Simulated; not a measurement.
# Ca3CdF8: the cell at several levels of theory, part 2 of 3

The system is Ca3CdF8 built on the fluorite host prototype, a generated structure that needn't be the ground state.

Plane waves.

### Step 3. Relaxing with r2SCAN

It starts from the cell of step 2.

File input.yaml:

```yaml
crystal:
  lattice:
    - [3.8951113975, -5.5044421826, 0.0]
    - [3.8951113975, 5.5044421826, 0.0]
    - [0.0, 0.0, 3.8896471116]
  atoms:
    - { symbol: Ca, position: [0.0, 0.5, 0.0] }
    - { symbol: F, position: [0.3752708069, 0.1251307027, 0.5] }
    - { symbol: F, position: [0.1251307027, 0.3752708069, 0.5] }
    - { symbol: Cd, position: [0.5, 0.5, 0.5] }
    - { symbol: F, position: [0.8746739486, 0.1253260514, 0.0] }
    - { symbol: F, position: [0.6249545241, 0.3750454759, 0.0] }
    - { symbol: Ca, position: [0.0, 0.0, 0.5] }
    - { symbol: F, position: [0.3750454759, 0.6249545241, 0.0] }
    - { symbol: F, position: [0.1253260514, 0.8746739486, 0.0] }
    - { symbol: Ca, position: [0.5, 0.0, 0.0] }
    - { symbol: F, position: [0.8748692973, 0.6247291931, 0.5] }
    - { symbol: F, position: [0.6247291931, 0.8748692973, 0.5] }
kpoints:
  mp_grid: { grid: [4, 4, 6] }
hamiltonian:
  xc: r2scan
scf:
  occupations: { method: fermi_dirac, width: 0.02 }
relax:
  f_tol: 0.005
  cell: {}
output:
  write_density: true
  write_potential: true
  elf: true
  volumetric_format: npy
```

What it wrote:

```text
Engine: dft, x86_64-unknown-linux-gnu
Pseudopotentials: kind: paw
Pseudopotential: Ca, paw, valence charge 10, recommended cutoff 500 eV (meta_gga), Ca.paw
Pseudopotential: F, paw, valence charge 7, recommended cutoff 500 eV (meta_gga), F.paw
Pseudopotential: Cd, paw, valence charge 20, recommended cutoff 500 eV (meta_gga), Cd.paw
Functional definition: r2SCAN
  parameter k0 = 0.174
  parameter k1 = 0.065
  parameter a1 = 4.9479
  exchange = r2scan_x(k0 = k0, k1 = k1, a1 = a1)
  correlation = r2scan_c
Crystal: 12 atoms, lattice volume = 166.791 Å³
Basis set: ecut = 500 eV, 4221 PW (Γ), exchange–correlation on 200×200×120 points (64 copies of the dense FFT grid, shifted against one another)
Bands: 65, of which v1, the nominal top of the filled ones, is band 53 counted from 1 (52 counted from 0)
Symmetry: 8 space group operations
Space group: Cmmm (ITA 65), of the structure as read, at distance tolerance 5.5e-5 Å
k-points: 28 of 96
Non-local potential: Ca, projectors of the file, l = 0: 3, l = 1: 2, l = 2: 2
Non-local potential: F, projectors of the file, l = 0: 2, l = 1: 2, l = 2: 1
Non-local potential: Cd, projectors of the file, l = 0: 3, l = 1: 2, l = 2: 2, l = 3: 1
PAW form: soft (Blöchl's): semilocal exchange-correlation on the pseudo side does not see the compensation charge
PAW frozen core: Ca, regenerated for the run's functional (the file was generated under x = pbe(κ = 0.804, μ = 0.2195149727645171), c = pbe(β = 0.06672455060314922))
PAW frozen core: F, regenerated for the run's functional (the file was generated under x = pbe(κ = 0.804, μ = 0.2195149727645171), c = pbe(β = 0.06672455060314922))
PAW frozen core: Cd, regenerated for the run's functional (the file was generated under x = pbe(κ = 0.804, μ = 0.2195149727645171), c = pbe(β = 0.06672455060314922))
PAW one-centre angular grid: Ca, 302 points (default); XC on 160 Gauss nodes
PAW one-centre angular grid: F, 302 points (default); XC on 160 Gauss nodes
PAW one-centre angular grid: Cd, 590 points (default); XC on 160 Gauss nodes
Initial density: superposition of atomic densities (neutral atoms: chi_scale 0, normalization atom), corrected by the library's trained network
Initial wavefunctions: pseudopotential atomic-orbital guess
Functional: x = r2scan, c = r2scan; τ floored in thin density (d = 2e-4 eV/Å³)
SCF iter   1: F=—  HF=-20233.407032 eV  |F-HF|=—  |Δ(HF+E_count)|=         —  Δρ=9.82e-3  dr2=1.48e-1  dr2_τ=2.69e-1  ethr=1.77e-3  ⟨swp⟩=9.5  Hψ=8678  notcnv=0  defer=9
preconditioner: auto → Resta (q_TF=auto, 2.530 Å⁻¹)  ε∞=3.3  [insulator: Δε(μ)=5.928 eV  Ē_g=18.235 eV  σ=0.020 eV  W_gap=1.00  n_scr=48 (ndim 8)  ℏωp=27.6 eV  f_vac=0.127  D(μ)=0.00/eV (n_scr^D=0)  ε∞_Penn≈3.3]
SCF iter   2: F=—  HF=-20233.640061 eV  |F-HF|=—  |Δ(HF+E_count)|=   2.33e-1  Δρ=4.32e-3  dr2=1.61e-2  dr2_τ=3.42e-3  ethr=1.39e-4  ⟨swp⟩=3.1  Hψ=3738  notcnv=0  defer=112
SCF iter   3: F=—  HF=-20233.638197 eV  |F-HF|=—  |Δ(HF+E_count)|=   1.86e-3  Δρ=1.64e-3  dr2=2.91e-3  dr2_τ=3.85e-4  ethr=1.52e-5  ⟨swp⟩=3.0  Hψ=3067  notcnv=0  defer=112
SCF iter   4: F=—  HF=-20233.637864 eV  |F-HF|=—  |Δ(HF+E_count)|=   3.33e-4  Δρ=3.11e-4  dr2=7.75e-5  dr2_τ=1.82e-5  ethr=2.75e-6  ⟨swp⟩=2.0  Hψ=2996  notcnv=0  defer=112
SCF iter   5: F=—  HF=-20233.637754 eV  |F-HF|=—  |Δ(HF+E_count)|=   1.10e-4  Δρ=6.78e-5  dr2=4.80e-6  dr2_τ=7.14e-7  ethr=7.31e-8  ⟨swp⟩=2.7  Hψ=3566  notcnv=0  defer=112
SCF iter   6: F=—  HF=-20233.637755 eV  |F-HF|=—  |Δ(HF+E_count)|=   6.19e-7  Δρ=3.06e-5  dr2=8.66e-7  dr2_τ=1.23e-7  ethr=4.52e-9  ⟨swp⟩=2.1  Hψ=2987  notcnv=0  defer=112
SCF iter   7: F=-20233.637755 eV  HF=-20233.637755 eV  |F-HF|=2.77e-9  |Δ(HF+E_count)|=   6.91e-8  Δρ=7.02e-6  dr2=5.69e-8  dr2_τ=7.02e-9  ethr=9.43e-11  ⟨swp⟩=6.0  Hψ=11502  notcnv=0
SCF 1 converged in 7 iterations: F = -20233.637755 eV  dr2 = 5.69e-8
relax step   1: F+E_penalty+E_count = -20233.63775484 eV  Δ(F+E_penalty+E_count) = +0.000e0 eV  max|allowed force component| = 8.582e-2 eV/Å  Δτ_max = 0.0000 Å  P = -3.674 GPa  Ω = 166.791 Å³  (7 SCF iters, dr2 threshold 1.00e-7 eV, accepted)
Crystal: 12 atoms, lattice volume = 159.878 Å³
Basis set: ecut = 500 eV, 3981 PW (Γ), exchange–correlation on 200×200×120 points (64 copies of the dense FFT grid, shifted against one another)
Initial density: handed on by an earlier stage of this run
Initial wavefunctions: those handed on with the density
iter 1 solved again at ethr=3.31e-5 eV; its pass at ethr=3.10e-3 eV (dr2=3.51e-2 eV) is discarded
SCF iter   1: F=—  HF=-20233.617030 eV  |F-HF|=—  |Δ(HF+E_count)|=         —  Δρ=3.90e-3  dr2=3.53e-2  dr2_τ=2.21e-1  ethr=3.31e-5  ⟨swp⟩=3.5  Hψ=7750  notcnv=0  defer=2
preconditioner: auto → Resta (q_TF=auto, 2.548 Å⁻¹)  ε∞=3.4  [insulator: Δε(μ)=6.004 eV  Ē_g=18.195 eV  σ=0.020 eV  W_gap=1.00  n_scr=48 (ndim 8)  ℏωp=28.2 eV  f_vac=0.117  D(μ)=0.00/eV (n_scr^D=0)  ε∞_Penn≈3.4]
SCF iter   2: F=—  HF=-20233.729662 eV  |F-HF|=—  |Δ(HF+E_count)|=   1.13e-1  Δρ=2.07e-3  dr2=9.03e-3  dr2_τ=4.70e-4  ethr=3.31e-5  ⟨swp⟩=3.9  Hψ=4024  notcnv=0
SCF iter   3: F=—  HF=-20233.726584 eV  |F-HF|=—  |Δ(HF+E_count)|=   3.08e-3  Δρ=8.55e-4  dr2=1.25e-3  dr2_τ=9.96e-5  ethr=8.52e-6  ⟨swp⟩=2.0  Hψ=3359  notcnv=0  defer=140
SCF iter   4: F=—  HF=-20233.727064 eV  |F-HF|=—  |Δ(HF+E_count)|=   4.80e-4  Δρ=3.30e-4  dr2=1.62e-4  dr2_τ=2.09e-5  ethr=1.18e-6  ⟨swp⟩=2.6  Hψ=3152  notcnv=0  defer=140
SCF iter   5: F=—  HF=-20233.727194 eV  |F-HF|=—  |Δ(HF+E_count)|=   1.30e-4  Δρ=1.02e-4  dr2=1.41e-5  dr2_τ=1.62e-6  ethr=1.53e-7  ⟨swp⟩=2.0  Hψ=2861  notcnv=0  defer=140
SCF iter   6: F=—  HF=-20233.727204 eV  |F-HF|=—  |Δ(HF+E_count)|=   1.03e-5  Δρ=4.96e-5  dr2=2.61e-6  dr2_τ=2.49e-7  ethr=1.33e-8  ⟨swp⟩=2.0  Hψ=2879  notcnv=0  defer=140
SCF iter   7: F=-20233.727205 eV  HF=-20233.727205 eV  |F-HF|=1.14e-7  |Δ(HF+E_count)|=   9.34e-7  Δρ=2.19e-5  dr2=5.06e-7  dr2_τ=5.21e-8  ethr=1.13e-9  ⟨swp⟩=9.0  Hψ=13465  notcnv=0
SCF 2 converged in 7 iterations: F = -20233.727205 eV  dr2 = 5.06e-7
relax step   2: F+E_penalty+E_count = -20233.72720527 eV  Δ(F+E_penalty+E_count) = -8.945e-2 eV  max|allowed force component| = 5.517e-2 eV/Å  Δτ_max = 0.0124 Å  P = -0.015 GPa  Ω = 159.878 Å³  energy of the carried Pulay correction = +5.324e-3 eV  (7 SCF iters, dr2 threshold 1.20e-6 eV, accepted)
Crystal: 12 atoms, lattice volume = 159.780 Å³
Basis set: ecut = 500 eV, 3979 PW (Γ), exchange–correlation on 200×200×120 points (64 copies of the dense FFT grid, shifted against one another)
iter 1 solved again at ethr=4.03e-7 eV; its pass at ethr=3.10e-3 eV (dr2=4.27e-4 eV) is discarded
SCF iter   1: F=—  HF=-20233.725045 eV  |F-HF|=—  |Δ(HF+E_count)|=         —  Δρ=8.00e-4  dr2=4.11e-4  dr2_τ=1.55e-2  ethr=4.03e-7  ⟨swp⟩=3.4  Hψ=6712  notcnv=0  defer=2
preconditioner: auto → Resta (q_TF=auto, 2.548 Å⁻¹)  ε∞=3.4  [insulator: Δε(μ)=6.008 eV  Ē_g=18.217 eV  σ=0.020 eV  W_gap=1.00  n_scr=48 (ndim 8)  ℏωp=28.2 eV  f_vac=0.125  D(μ)=0.00/eV (n_scr^D=0)  ε∞_Penn≈3.4]
SCF iter   2: F=—  HF=-20233.727274 eV  |F-HF|=—  |Δ(HF+E_count)|=   2.23e-3  Δρ=3.09e-4  dr2=4.09e-5  dr2_τ=1.50e-5  ethr=3.88e-7  ⟨swp⟩=2.1  Hψ=3447  notcnv=0
SCF iter   3: F=—  HF=-20233.727885 eV  |F-HF|=—  |Δ(HF+E_count)|=   6.11e-4  Δρ=1.10e-4  dr2=5.44e-6  dr2_τ=1.60e-6  ethr=3.86e-8  ⟨swp⟩=2.0  Hψ=3044  notcnv=0
SCF iter   4: F=—  HF=-20233.727886 eV  |F-HF|=—  |Δ(HF+E_count)|=   9.72e-7  Δρ=2.78e-5  dr2=6.42e-7  dr2_τ=9.43e-8  ethr=5.13e-9  ⟨swp⟩=2.0  Hψ=2629  notcnv=0
SCF iter   5: F=-20233.727886 eV  HF=-20233.727886 eV  |F-HF|=2.48e-8  |Δ(HF+E_count)|=   3.32e-8  Δρ=7.07e-6  dr2=9.31e-8  dr2_τ=7.44e-9  ethr=1.79e-10  ⟨swp⟩=8.0  Hψ=10798  notcnv=0
SCF 3 converged in 5 iterations: F = -20233.727886 eV  dr2 = 9.31e-8
relax step   3: F+E_penalty+E_count = -20233.72788562 eV  Δ(F+E_penalty+E_count) = -6.803e-4 eV  max|allowed force component| = 1.975e-2 eV/Å  Δτ_max = 0.0075 Å  P = +0.021 GPa  Ω = 159.780 Å³  energy of the carried Pulay correction = +5.403e-3 eV  (5 SCF iters, dr2 threshold 1.90e-7 eV, accepted)
Crystal: 12 atoms, lattice volume = 159.819 Å³
iter 1 solved again at ethr=3.05e-8 eV; its pass at ethr=3.10e-3 eV (dr2=3.23e-5 eV) is discarded
SCF iter   1: F=—  HF=-20233.727160 eV  |F-HF|=—  |Δ(HF+E_count)|=         —  Δρ=2.20e-4  dr2=3.13e-5  dr2_τ=1.17e-3  ethr=3.05e-8  ⟨swp⟩=3.0  Hψ=6105  notcnv=0
preconditioner: auto → Resta (q_TF=auto, 2.548 Å⁻¹)  ε∞=3.4  [insulator: Δε(μ)=6.022 eV  Ē_g=18.216 eV  σ=0.020 eV  W_gap=1.00  n_scr=48 (ndim 8)  ℏωp=28.2 eV  f_vac=0.125  D(μ)=0.00/eV (n_scr^D=0)  ε∞_Penn≈3.4]
SCF iter   2: F=—  HF=-20233.727350 eV  |F-HF|=—  |Δ(HF+E_count)|=   1.90e-4  Δρ=8.37e-5  dr2=3.08e-6  dr2_τ=1.13e-6  ethr=2.95e-8  ⟨swp⟩=2.0  Hψ=3161  notcnv=0
SCF iter   3: F=—  HF=-20233.727962 eV  |F-HF|=—  |Δ(HF+E_count)|=   6.12e-4  Δρ=2.72e-5  dr2=2.98e-7  dr2_τ=9.29e-8  ethr=2.91e-9  ⟨swp⟩=2.0  Hψ=3044  notcnv=0
SCF iter   4: F=-20233.727962 eV  HF=-20233.727962 eV  |F-HF|=5.47e-9  |Δ(HF+E_count)|=   7.48e-8  Δρ=5.44e-6  dr2=2.39e-8  dr2_τ=3.96e-9  ethr=2.30e-11  ⟨swp⟩=5.9  Hψ=10769  notcnv=0
SCF 4 converged in 4 iterations: F = -20233.727962 eV  dr2 = 2.39e-8
relax step   4: F+E_penalty+E_count = -20233.72796217 eV  Δ(F+E_penalty+E_count) = -7.655e-5 eV  max|allowed force component| = 3.075e-4 eV/Å  Δτ_max = 0.0019 Å  P = +0.002 GPa  Ω = 159.819 Å³  energy of the carried Pulay correction = +5.372e-3 eV  (4 SCF iters, dr2 threshold 2.44e-8 eV, accepted)
Initial wavefunctions: pseudopotential atomic-orbital guess (no wavefunctions were taken with the density)
iter 1 solved again at ethr=3.38e-8 eV; its pass at ethr=3.10e-3 eV (dr2=3.58e-5 eV) is discarded
SCF iter   1: F=—  HF=-20233.721131 eV  |F-HF|=—  |Δ(HF+E_count)|=         —  Δρ=1.99e-4  dr2=6.30e-6  dr2_τ=2.51e-5  ethr=3.38e-8  ⟨swp⟩=3.3  Hψ=14006  notcnv=0
preconditioner: auto → Resta (q_TF=auto, 2.548 Å⁻¹)  ε∞=3.4  [insulator: Δε(μ)=6.021 eV  Ē_g=18.216 eV  σ=0.020 eV  W_gap=1.00  n_scr=48 (ndim 8)  ℏωp=28.2 eV  f_vac=0.125  D(μ)=0.00/eV (n_scr^D=0)  ε∞_Penn≈3.4]
SCF iter   2: F=—  HF=-20233.721867 eV  |F-HF|=—  |Δ(HF+E_count)|=   7.35e-4  Δρ=1.01e-4  dr2=1.83e-6  dr2_τ=3.00e-6  ethr=5.94e-9  ⟨swp⟩=2.2  Hψ=2599  notcnv=0
SCF iter   3: F=—  HF=-20233.721870 eV  |F-HF|=—  |Δ(HF+E_count)|=   3.26e-6  Δρ=2.32e-5  dr2=2.60e-7  dr2_τ=1.10e-7  ethr=1.73e-9  ⟨swp⟩=2.0  Hψ=3108  notcnv=0
SCF iter   4: F=—  HF=-20233.721870 eV  |F-HF|=—  |Δ(HF+E_count)|=   3.68e-9  Δρ=2.05e-6  dr2=3.15e-9  dr2_τ=1.00e-9  ethr=2.45e-10  ⟨swp⟩=2.1  Hψ=3104  notcnv=0
SCF iter   5: F=—  HF=-20233.721870 eV  |F-HF|=—  |Δ(HF+E_count)|=  1.89e-10  Δρ=4.40e-7  dr2=1.91e-10  dr2_τ=6.45e-11  ethr=2.97e-12  ⟨swp⟩=2.0  Hψ=2492  notcnv=0
SCF iter   6: F=-20233.721870 eV  HF=-20233.721870 eV  |F-HF|=1.09e-11  |Δ(HF+E_count)|=  2.55e-10  Δρ=1.03e-7  dr2=1.89e-11  dr2_τ=1.06e-12  ethr=1.00e-12  ⟨swp⟩=6.8  Hψ=8429  notcnv=0
SCF 5 converged in 6 iterations: F = -20233.721870 eV  dr2 = 1.89e-11
relax step   5: F+E_penalty+E_count = -20233.72186983 eV  Δ(F+E_penalty+E_count) = +6.092e-3 eV  max|allowed force component| = 3.555e-4 eV/Å  Δτ_max = 0.0000 Å  P = +0.032 GPa  Ω = 159.819 Å³  stress off target by 3.28e-2 GPa  SCF on the basis re-selected at this cell (its energy is not comparable with the rows above)  (6 SCF iters)
basis re-selected at this cell: Δ(F+E_penalty+E_count) = +6.092e-3 eV, ΔP = +0.030 GPa vs the last step (what re-selecting the basis moved, of the pressure what is left beyond the Pulay correction that the steps carried, after the strain that the cell walked since its last selection, with what the two solves' SCF thresholds leave and, on support functions, any second-order correction that the steps lacked; it is no measure of the basis error at this ecutwfc). This SCF's stress stands 3.28e-2 GPa from its target on what of the cell is left free (relax.cell.stress_tol is 5.00e-2 GPa) and its largest allowed force component is 3.56e-4 eV/Å (relax.f_tol is 5.00e-3 eV/Å): within both
SCF converged after 6 iterations
Free energy (F): -20233.721870 eV
Harris-Foulkes:  -20233.721870 eV  (|F-HF|=1.09e-11)
Internal energy: -20233.721870 eV  (E = F + TS)
E sigma→0 (E₀):  -20233.721870 eV
Fermi energy:    6.704335 eV
--- Per-component energies (eV) ---
  E_band       = -1160.070568
  E_kinetic    = 3013.844851
  E_local      = -10138.310316  (includes V_loc(G=0)·N_el)
  E_nonlocal   = 809.420453
  E_hartree    = 4052.987799
  E_xc         = -1218.605435
  E_vxc        = -1764.742267  (∫ρ·V_xc dr)
  E_paw        = -8325.781115  (= ΣΔE_a)
  E_vpaw       = -1306.568632  (= ΣTr[D̂ρ^β])
  E_aug_tail   = 0.009556  (compensation charges beyond the density's cutoff)
  E_vtau       = 120.299960  (kinetic-family band-sum trace: ∫τ·v_τ [+ j·A + Jᵃ·Aᵃ] dr)
  E_ewald      = -8425.809765
  E_core_change = -1.477899  (= ΣΔE_core)
  E_smearing   = -0.000000  (= −TS)
  E_closure    = -0.000000  (closes the sum)
  Σ components = -20233.721870   (vs F -20233.721870, Δ=0.00e0)
--- Forces (eV/Å), atoms counted from 1 ---
  atom   1  Ca     0.00000000    -0.00000000     0.00000000
  atom   2  F      0.00016028     0.00017290     0.00000000
  atom   3  F      0.00016028    -0.00017290    -0.00000000
  atom   4  Cd     0.00000000     0.00000000     0.00000000
  atom   5  F      0.00000000     0.00023092     0.00000000
  atom   6  F     -0.00000000     0.00035553    -0.00000000
  atom   7  Ca    -0.00000000    -0.00000000     0.00000000
  atom   8  F      0.00000000    -0.00035553     0.00000000
  atom   9  F     -0.00000000    -0.00023092    -0.00000000
  atom  10  Ca     0.00000000     0.00000000     0.00000000
  atom  11  F     -0.00016028     0.00017290     0.00000000
  atom  12  F     -0.00016028    -0.00017290    -0.00000000
  max |Σ_I F_I| component: 4.34e-19 eV/Å
--- Stress (GPa, compression-positive) ---
        0.031047       0.000000       0.000000
        0.000000       0.032778      -0.000000
        0.000000      -0.000000       0.031836
  P = ⅓ Tr σ = 0.0319 GPa (0.319 kbar)
--- Band table (eV; the first three rows and the last of 28) ---
  k-point 0: bands = ["-97.0687", "-57.2752", "-57.2727", "-57.2688", "-33.6697", "-33.6239", "-33.6195", "-17.8189", "-17.6975", "-17.5848", "-17.5640", "-17.3213", "-17.2926", "-17.1743", "-16.8570", "-13.8294", "-13.8036", "-13.7629", "-13.7604", "-13.7505", "-13.7461", "-13.4596", "-13.4347", "-13.2246", "-1.2885", "-1.1381", "-1.0559", "-0.8246", "-0.6180", "0.6917", "1.5153", "1.5413", "1.5476", "1.6518", "1.6566", "1.8076", "2.0796", "2.0998", "2.1040", "2.1955", "2.3721", "2.4321", "2.5016", "2.5830", "2.6390", "2.6600", "2.8674", "3.1762", "3.1802", "3.1816", "3.4385", "3.4738", "3.6212", "9.7015", "12.5222", "13.6147", "13.6185", "13.7769", "13.7808", "13.8018", "14.2839", "14.2934", "14.3769", "14.4448", "14.6489"]
  k-point 1: bands = ["-97.0687", "-57.2752", "-57.2727", "-57.2691", "-33.6650", "-33.6225", "-33.6164", "-17.7484", "-17.7052", "-17.5721", "-17.5337", "-17.3649", "-17.3640", "-17.2558", "-16.9031", "-13.7983", "-13.7712", "-13.7581", "-13.7383", "-13.6793", "-13.6762", "-13.5071", "-13.4493", "-13.2904", "-1.1549", "-1.0582", "-1.0281", "-0.8213", "-0.6846", "0.6561", "1.3856", "1.5126", "1.6037", "1.6464", "1.7111", "1.7749", "1.7854", "1.8593", "1.9754", "2.3961", "2.4070", "2.4083", "2.4811", "2.7452", "2.8522", "2.9083", "2.9206", "3.0693", "3.1399", "3.1711", "3.3595", "3.3804", "3.5867", "10.1497", "12.6523", "13.2484", "13.3703", "13.6877", "13.8754", "13.9444", "13.9683", "14.5258", "14.6099", "14.7227", "14.9669"]
  k-point 2: bands = ["-97.0687", "-57.2751", "-57.2726", "-57.2697", "-33.6549", "-33.6202", "-33.6102", "-17.7183", "-17.5982", "-17.5154", "-17.5072", "-17.5007", "-17.4708", "-17.3370", "-17.0445", "-13.8037", "-13.7750", "-13.7684", "-13.5928", "-13.5694", "-13.5408", "-13.5205", "-13.5000", "-13.4166", "-1.0004", "-0.9713", "-0.8239", "-0.8046", "-0.7196", "0.5717", "1.1776", "1.2192", "1.3736", "1.5635", "1.6370", "1.8301", "1.9218", "1.9919", "2.0630", "2.2891", "2.3699", "2.3718", "2.4439", "2.6086", "2.7935", "2.8671", "3.1528", "3.1893", "3.2071", "3.2091", "3.2415", "3.5292", "3.5511", "11.1673", "12.7815", "12.8698", "13.1080", "13.7378", "13.8196", "14.0668", "14.1771", "14.4079", "14.4597", "14.7066", "14.8212"]
  k-point 27: bands = ["-97.0687", "-57.2751", "-57.2726", "-57.2700", "-33.6494", "-33.6193", "-33.6072", "-17.8356", "-17.7840", "-17.6204", "-17.5096", "-17.3253", "-17.2954", "-17.1751", "-17.1733", "-13.8250", "-13.8227", "-13.8217", "-13.8082", "-13.7630", "-13.5580", "-13.3900", "-13.2954", "-13.2101", "-0.9940", "-0.9496", "-0.9304", "-0.6606", "-0.6191", "0.3300", "1.0912", "1.3180", "1.5336", "1.5538", "1.8101", "1.8633", "2.1038", "2.1436", "2.1539", "2.1564", "2.2166", "2.4118", "2.4420", "2.5216", "2.5465", "2.5849", "2.6352", "3.1232", "3.3562", "3.4634", "3.4637", "3.4847", "3.6450", "11.7598", "12.7077", "12.7229", "13.7693", "13.7858", "14.1358", "14.1473", "14.1996", "14.3562", "14.3809", "14.5073", "14.7376"]
--- Relaxed structure (4 steps of the walk, 4 accepted, 1 SCFs on fresh bases) ---
  F+E_penalty+E_count = -20233.72186983 eV   max|allowed force component| = 3.555e-4 eV/Å   (the final SCF, on the basis selected at the relaxed cell)
  cell:  # Å, volume = 159.8193 Å³
    - [3.839491570544512, -5.4268058284074145, 8.591543803928826e-18]
    - [3.839491570544512, 5.4268058284074145, -8.591543803928826e-18]
    - [2.21146254311619e-34, -6.0711099204155416e-18, 3.835140503410476]
  atoms:
    - { symbol: Ca, position: [2.7755575615628914e-17, 0.5, 0.0] }
    - { symbol: F, position: [0.37570822004208543, 0.12615404433401817, 0.5] }
    - { symbol: F, position: [0.12615404433401817, 0.37570822004208543, 0.5] }
    - { symbol: Cd, position: [0.5, 0.5, 0.5] }
    - { symbol: F, position: [0.8746346377528322, 0.12536536224716782, 6.1762624965137855e-21] }
    - { symbol: F, position: [0.6243384309009327, 0.37566156909906717, 9.679652294226521e-20] }
    - { symbol: Ca, position: [-9.62964972193618e-35, 0.0, 0.5] }
    - { symbol: F, position: [0.37566156909906717, 0.6243384309009327, -9.679652294226501e-20] }
    - { symbol: F, position: [0.12536536224716782, 0.8746346377528322, -6.1762624965137855e-21] }
    - { symbol: Ca, position: [0.5, 2.7755575615628914e-17, 0.0] }
    - { symbol: F, position: [0.8738459556659818, 0.6242917799579145, 0.5] }
    - { symbol: F, position: [0.6242917799579145, 0.8738459556659818, 0.5] }
```

Wall time 11 s (1 × NVIDIA H100 80GB HBM3 with 2 threads of AMD EPYC 7R13 (Zen 3), shared host); peak host memory 1.2 GiB.

Step by step:

| step | energy change (meV/atom) | largest force (eV/Å) | pressure (GPa) | volume (Å³/atom) |
| --- | --- | --- | --- | --- |
| 1 | 0.0 | 0.0858 | -3.67 | 13.899 |
| 2 | -7.5 | 0.0552 | -0.01 | 13.323 |
| 3 | -7.5 | 0.0198 | 0.02 | 13.315 |
| 4 | -7.5 | 0.0003 | 0.00 | 13.318 |
| 5 | -7.0 | 0.0004 | 0.03 | 13.318 |

Step 5 solves the same cell on a plane-wave basis chosen anew, so the energy can jump there without a move.

The table lists every geometry solved, with passes on a fresh basis, whose energies don't compare exactly with the rows above.

```
                       before   after   change
                a (Å)   7.790   7.679  -1.43 %
                b (Å)  11.009  10.854  -1.41 %
                c (Å)   3.890   3.835  -1.40 %
     volume (Å³/atom)  13.899  13.318  -4.18 %
shortest distance (Å)   2.382   2.344  -1.62 %
          space group    Cmmm    Cmmm     same
```

(Part 2 of 3 ends here.)
